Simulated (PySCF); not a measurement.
# Al2H4Cl2 (SMILES [AlH2-]1[Cl+][AlH2-][Cl+]1): BLYP/ANO-RCC-MB (sfX2C)

Aim: the vertical ionisation energy of Al2H4Cl2 at BLYP/ANO-RCC-MB (sfX2C), from 2 runs. Input form: a Python script.

Program for the calculation: PySCF 2.14.0.

**1. The molecule**

Al2H4Cl2: 8 atoms, total charge 0, spin state singlet. As SMILES, `[AlH2-]1[Cl+][AlH2-][Cl+]1`. The shape is that of a PBE0-D4/def2-TZVP optimisation.

Bond lengths: Al1–Cl2 2.300 Å, Cl2–Al3 2.300 Å, Al1–Cl4 2.300 Å, Al3–Cl4 2.300 Å, Al1–H5 1.573 Å, Al1–H6 1.573 Å, Al3–H7 1.573 Å, Al3–H8 1.573 Å. Some angles: Al1–Cl2–Al3 89.2°, Cl2–Al1–Cl4 90.8°, Cl2–Al3–Cl4 90.8°, Al1–Cl4–Al3 89.2°, Cl2–Al1–H5 108.1°, Cl2–Al1–H6 108.1°, Cl4–Al1–H5 108.1°, Cl4–Al1–H6 108.2°, Cl2–Al3–H7 108.1°, Cl2–Al3–H8 108.2°.

**2. A single-point energy at BLYP/ANO-RCC-MB (sfX2C)**

input.py reads:

```python
from pyscf import gto, dft

mol = gto.M(
    atom=[
    ('Al', (-0.642700, 1.470000, -0.183400)),
    ('Cl', (1.320400, 0.665200, 0.704600)),
    ('Al', (0.642800, -1.470000, 0.183200)),
    ('Cl', (-1.325100, -0.666000, -0.694700)),
    ('H', (-0.304000, 2.211100, -1.528700)),
    ('H', (-1.534500, 1.999500, 0.999000)),
    ('H', (1.532800, -1.989800, -1.005000)),
    ('H', (0.310400, -2.220000, 1.525100)),
],
    spin=0,
    verbose=3,
    basis='ano-rcc-mb',
    charge=0,
    max_memory=1860,
)

myscf = dft.RKS(mol, xc='blyp')
myscf = myscf.x2c()
myscf.grids.level = 4
myscf.conv_tol = 1e-10
myscf.kernel()
if not myscf.converged:
    myscf = myscf.newton().run(myscf.mo_coeff, myscf.mo_occ)

etot = myscf.e_tot
print('Final energy', etot)
```

The run is started by

```console
$ OMP_NUM_THREADS=1 python input.py
```

Log:

```text
converged SCF energy = -1411.38904634955
Final energy -1411.3890463495509
```

Run time: 8.7 s. Hardware: 1 thread of Arm Neoverse V2, shared host; peak memory 0.29 GiB.

**3. The doublet cation, same level**

input.py reads:

```python
from pyscf import gto, dft

mol = gto.M(
    atom='''
Al      -0.642700       1.470000      -0.183400
Cl       1.320400       0.665200       0.704600
Al       0.642800      -1.470000       0.183200
Cl      -1.325100      -0.666000      -0.694700
H       -0.304000       2.211100      -1.528700
H       -1.534500       1.999500       0.999000
H        1.532800      -1.989800      -1.005000
H        0.310400      -2.220000       1.525100
''',
    charge=1,
    basis='ano-rcc-mb',
    max_memory=1860,
    verbose=3,
    spin=1,
)

ks = dft.UKS(mol)
ks.xc = 'blyp'
ks = ks.sfx2c1e()
ks.grids.level = 4
ks.conv_tol = 1e-10
ks.kernel()
if not ks.converged:
    ks = ks.newton().run(ks.mo_coeff, ks.mo_occ)

e_tot = ks.e_tot
print(f'total energy: {e_tot:.8f} hartree')
```

The run is started by

```console
$ OMP_NUM_THREADS=1 python input.py
```

Log:

```text
WARN: HOMO -0.296114475814832 >= LUMO -0.296114475814836

converged SCF energy = -1410.98884457748  <S^2> = 0.75481354  2S+1 = 2.0048078
total energy: -1410.98884458 hartree
```

Wall time 16 s (1 thread of Arm Neoverse V2, shared host); peak memory 0.29 GiB.

**4. Outcome**

At BLYP/ANO-RCC-MB (sfX2C):

```
                                          quantity           value
                    singlet Al2H4Cl2: total energy  -1411.38905 Eh
                   singlet Al2H4Cl2: dipole moment          0.00 D
                     singlet Al2H4Cl2: HOMO energy        -8.12 eV
                     singlet Al2H4Cl2: LUMO energy        -2.42 eV
                   singlet Al2H4Cl2: HOMO–LUMO gap         5.71 eV
                      doublet cation: total energy  -1410.98884 Eh
doublet cation: HOMO energy (highest over α and β)       -14.22 eV
 doublet cation: LUMO energy (lowest over α and β)       -13.63 eV
                              doublet cation: ⟨S²⟩           0.755
vertical ionisation energy (to the doublet cation)       10.890 eV
```

**Reading.** Removing an electron at fixed nuclei costs 10.89 eV (251 kcal/mol). The negative HOMO energy of the first species, 8.12 eV, lies 2.77 eV below that difference. In a minimal basis such a difference can be off by several eV, whatever the method. Mulliken charges (singlet Al2H4Cl2) run from -0.37 on Cl4 to +0.57 on Al1; they depend strongly on the basis. Mulliken charges (doublet cation) run from -0.24 on Cl4 to +0.75 on Al1; they depend strongly on the basis.
